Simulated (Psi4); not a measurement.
# WOF4 (SMILES O=[W](F)(F)(F)F) at wB97M-V/def2-SVP (core potential)

What is the vertical singlet–triplet gap of WOF4 at wB97M-V/def2-SVP (core potential)? 

Program for the calculation: Psi4 1.11.

1 further run of the same task is left out (it didn't finish).

## 1. Starting point

WOF4 has 6 atoms, charge 0, and is taken as a singlet. As SMILES, `O=[W](F)(F)(F)F`. Geometry: relaxed at PBE0-D4/def2-TZVP.

Bond lengths: O1–W2 1.671 Å, W2–F3 1.848 Å, W2–F4 1.848 Å, W2–F5 1.848 Å, W2–F6 1.848 Å. Angles: O1–W2–F3 105.1°, O1–W2–F4 105.1°, O1–W2–F5 105.1°, O1–W2–F6 105.1°, F3–W2–F4 86.1°, F3–W2–F5 149.8°, F3–W2–F6 86.1°, F4–W2–F5 86.1°, F4–W2–F6 149.8°, F5–W2–F6 86.1°.

## 2. The energy at wB97M-V/def2-SVP (core potential)

f4ow.xyz

```xyz
6
F4OW
O     -1.628740    -0.246930    -0.471180
W     -0.040770    -0.006180    -0.011790
F     -0.123740     1.167320     1.412930
F      0.534690     1.440420    -1.006790
F      0.958650    -1.040750    -1.171390
F      0.299900    -1.313890     1.248240
```

f4ow_ase.py

```python
import numpy as np
from ase.calculators.psi4 import Psi4
from ase.io import read

atoms = read('f4ow.xyz')
calc = Psi4(atoms=atoms, method='wb97m-v', basis='def2-SVP', memory='1600MB', num_threads=1, charge=0, multiplicity=1, label='psi4-calc')
calc.psi4.set_options({'puream': True, 'e_convergence': 1e-09, 'd_convergence': 1e-08, 'scf_type': 'pk', 'dft_radial_points': 99, 'dft_spherical_points': 590})
atoms.calc = calc

print(f'energy: {atoms.get_potential_energy():.6f} eV')
```

Command:

```console
$ python f4ow_ase.py
```

psi4-calc.dat:

```text
[...]
    !!!  WARNING: ECP capability is in beta. Please check occupations closely.  !!!
[...]
  Running in c1 symmetry.
[...]
  Nuclear repulsion =  326.344038875797992
[...]
  Multiplicity = 1
[...]
  Nalpha       = 29
  Nbeta        = 29
[...]
    Number of basis functions: 102
[...]
   @RKS iter   1:  -540.66097228820433   -8.57958e-01   1.25303e-02 DIIS/ADIIS
[...]
   @RKS iter  15:  -541.35317702499833   -2.16005e-12   2.08070e-09 DIIS
[...]
    Orbital Energies [Eh]
    ---------------------
    Doubly Occupied:
       1A    -24.951814     2A    -24.951756     3A    -24.951687
       4A    -24.951681     5A    -19.436703     6A     -3.312766
       7A     -1.959451     8A     -1.953841     9A     -1.953841
      10A     -1.336930    11A     -1.330555    12A     -1.300695
      13A     -1.300688    14A     -1.109439    15A     -0.681021
      16A     -0.664915    17A     -0.662759    18A     -0.651484
      19A     -0.651481    20A     -0.612898    21A     -0.579223
      22A     -0.579220    23A     -0.568152    24A     -0.568150
      25A     -0.565395    26A     -0.546690    27A     -0.539707
      28A     -0.517822    29A     -0.517818
[...]
  @RKS Final Energy:  -541.35317702499833
   => Energetics <=
    Nuclear Repulsion Energy =            326.3440388757979918
    One-Electron Energy =               -1421.9817702511536481
    Two-Electron Energy =                 595.8962013343123090
    DFT Exchange-Correlation Energy =     -41.8421749433841654
    Empirical Dispersion Energy =           0.0000000000000000
    VV10 Nonlocal Energy =                  0.2305279594290859
    Total Energy =                       -541.3531770249983310
[...]
 Multipole Moments:
 ------------------------------------------------------------------------------------
     Multipole            Electronic (a.u.)      Nuclear  (a.u.)        Total (a.u.)
 ------------------------------------------------------------------------------------
 L = 1.  Multiply by 2.5417464519 to convert [e a0] to [Debye]
 Dipole X            :         -3.2744997            3.4207157            0.1462160
 Dipole Y            :         -0.4962771            0.5184683            0.0221911
 Dipole Z            :         -0.9472397            0.9895526            0.0423129
 Magnitude           :                                                    0.1538244
[...]
```

The script printed:

```text
energy: -14730.970276 eV
```

Run time: 82 s. Hardware: 1 thread of Intel Xeon 6975P-C (Granite Rapids), shared host; peak memory 0.86 GiB.

## 3. The triplet at the same level

input.json

```json
{
 "schema_name": "qcschema_input",
 "schema_version": 1,
 "molecule": {
  "schema_name": "qcschema_molecule",
  "schema_version": 2,
  "symbols": ["O", "W", "F", "F", "F", "F"],
  "geometry": [-3.07787253, -0.46663007, -0.89040116, -0.07704413, -0.01167851, -0.02227987, -0.23383471, 2.2059151, 2.67005073, 1.01041766, 2.7219993, -1.90255737, 1.81158595, -1.96673246, -2.21360629, 0.56672886, -2.48289226, 2.35883174],
  "molecular_charge": 0,
  "molecular_multiplicity": 3,
  "fix_symmetry": "c1"
 },
 "driver": "energy",
 "model": {
  "method": "wb97m-v",
  "basis": "def2-SVP"
 },
 "keywords": {
  "reference": "uks",
  "puream": true,
  "e_convergence": 1e-09,
  "d_convergence": 1e-08,
  "scf_type": "pk",
  "dft_radial_points": 99,
  "dft_spherical_points": 590,
  "maxiter": 100
 }
}
```

Command:

```console
$ psi4 --qcschema input.json -n 1 --memory 1600MB
```

stdout:

```text
[...]
    !!!  WARNING: ECP capability is in beta. Please check occupations closely.  !!!
[...]
  Running in c1 symmetry.
[...]
  Nuclear repulsion =  326.344038974300247
[...]
  Multiplicity = 3
[...]
  Nalpha       = 30
  Nbeta        = 28
[...]
    Number of basis functions: 102
[...]
   @UKS iter   1:  -540.68982791150142   -9.62794e-01   9.82107e-03 ADIIS/DIIS
[...]
   @UKS iter  55:  -541.15775066779133   -3.91083e-11   6.78473e-09 DIIS
[...]
   @S^2 Observed:                2.007582226E+00
[...]
    Orbital Energies [Eh]
    ---------------------
    Alpha Occupied:
       1A    -24.943237     2A    -24.943135     3A    -24.911091
       4A    -24.910990     5A    -19.530447     6A     -3.259002
       7A     -1.936031     8A     -1.907242     9A     -1.901312
      10A     -1.323980    11A     -1.295116    12A     -1.291082
      13A     -1.262993    14A     -1.209475    15A     -0.699390
      16A     -0.666733    17A     -0.660546    18A     -0.652496
      19A     -0.649450    20A     -0.618620    21A     -0.593822
      22A     -0.578555    23A     -0.575809    24A     -0.565287
      25A     -0.544993    26A     -0.543493    27A     -0.537469
      28A     -0.536272    29A     -0.523445    30A     -0.316757
    Alpha Virtual:
[...]
  @UKS Final Energy:  -541.15775066779133
   => Energetics <=
    Nuclear Repulsion Energy =            326.3440389743002470
    One-Electron Energy =               -1422.5945284201502545
    Two-Electron Energy =                 596.7819082980153098
    DFT Exchange-Correlation Energy =     -41.9198085906229565
    Empirical Dispersion Energy =           0.0000000000000000
    VV10 Nonlocal Energy =                  0.2306390706663012
    Total Energy =                       -541.1577506677914471
[...]
 Multipole Moments:
 ------------------------------------------------------------------------------------
     Multipole            Electronic (a.u.)      Nuclear  (a.u.)        Total (a.u.)
 ------------------------------------------------------------------------------------
 L = 1.  Multiply by 2.5417464519 to convert [e a0] to [Debye]
 Dipole X            :         -4.0564457            3.4207156           -0.6357301
 Dipole Y            :         -0.6148333            0.5184683           -0.0963650
 Dipole Z            :         -1.1734575            0.9895525           -0.1839050
 Magnitude           :                                                    0.6687750
[...]
```

The result, in JSON:

```text
{
 "driver": "energy",
 "model": {
  "method": "wb97m-v",
  "basis": "def2-SVP"
 },
 "success": true,
 "return_result": -541.1577506677913,
 "properties": {
  "calcinfo_nbasis": 102,
  "calcinfo_nmo": 102,
  "calcinfo_nalpha": 30,
  "calcinfo_nbeta": 28,
  "calcinfo_natom": 6,
  "nuclear_repulsion_energy": 326.34403897430025,
  "return_energy": -541.1577506677913,
  "scf_one_electron_energy": -1422.5945284201503,
  "scf_two_electron_energy": 596.7819082980153,
  "scf_vv10_energy": 0.2306390706663012,
  "scf_xc_energy": -41.91980859062296,
  "scf_dipole_moment": [-0.6357301041333479, -0.09636503137847996, -0.1839049840580782],
  "scf_total_energy": -541.1577506677913,
  "scf_iterations": 55
 }
}
```

Run time: 5.3 min. Hardware: 1 thread of Intel Xeon 6975P-C (Granite Rapids), shared host; peak memory 0.86 GiB.

## 4. What came out

Level: wB97M-V/def2-SVP (core potential).

| quantity | value |
| --- | --- |
| singlet: total energy | -541.35318 Eh |
| singlet: dipole moment | 0.39 D |
| singlet: HOMO energy | -14.09 eV |
| singlet: LUMO energy | -1.82 eV |
| singlet: HOMO–LUMO gap | 12.27 eV |
| triplet: total energy | -541.15775 Eh |
| triplet: dipole moment | 1.70 D |
| triplet: HOMO energy (highest over α and β) | -8.62 eV |
| triplet: LUMO energy (lowest over α and β) | -7.07 eV |
| triplet: ⟨S²⟩ | 2.008 |
| vertical energy of the triplet above the singlet | 5.318 eV |

At this shape the triplet lies 5.32 eV (513 kJ/mol) above the singlet.
